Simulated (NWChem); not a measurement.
# Correlation energy of trans-dichloroethylene (C$_{2}$H$_{2}$Cl$_{2}$)

```
C
C 1 1.3343
H 1 1.0918 2 123.16
H 2 1.0918 1 123.16 3 180.00
Cl 1 1.7357 3 114.86 2 180.00
Cl 2 1.7357 4 114.86 1 180.00
```
Charge 0, spin multiplicity 1.

All runs are NWChem calculations. Structure: optimised with B3LYP/def2-SVP, a minimum by its harmonic frequencies.

Basis set: STO-3G. Each correlation energy counts from its own Hartree-Fock reference.

The correlated methods keep 12 core orbitals frozen. Coupled-cluster values serve here as a point of comparison, not as the truth.

Question: Order these methods by the correlation energy they give, lowest first: MP2, SCS-MP2, CR-CCSD[T], CCSD.

Answer: CR-CCSD[T] (-175.3 mHa), CCSD (-173.5 mHa), SCS-MP2 (-147.2 mHa), MP2 (-138.7 mHa)
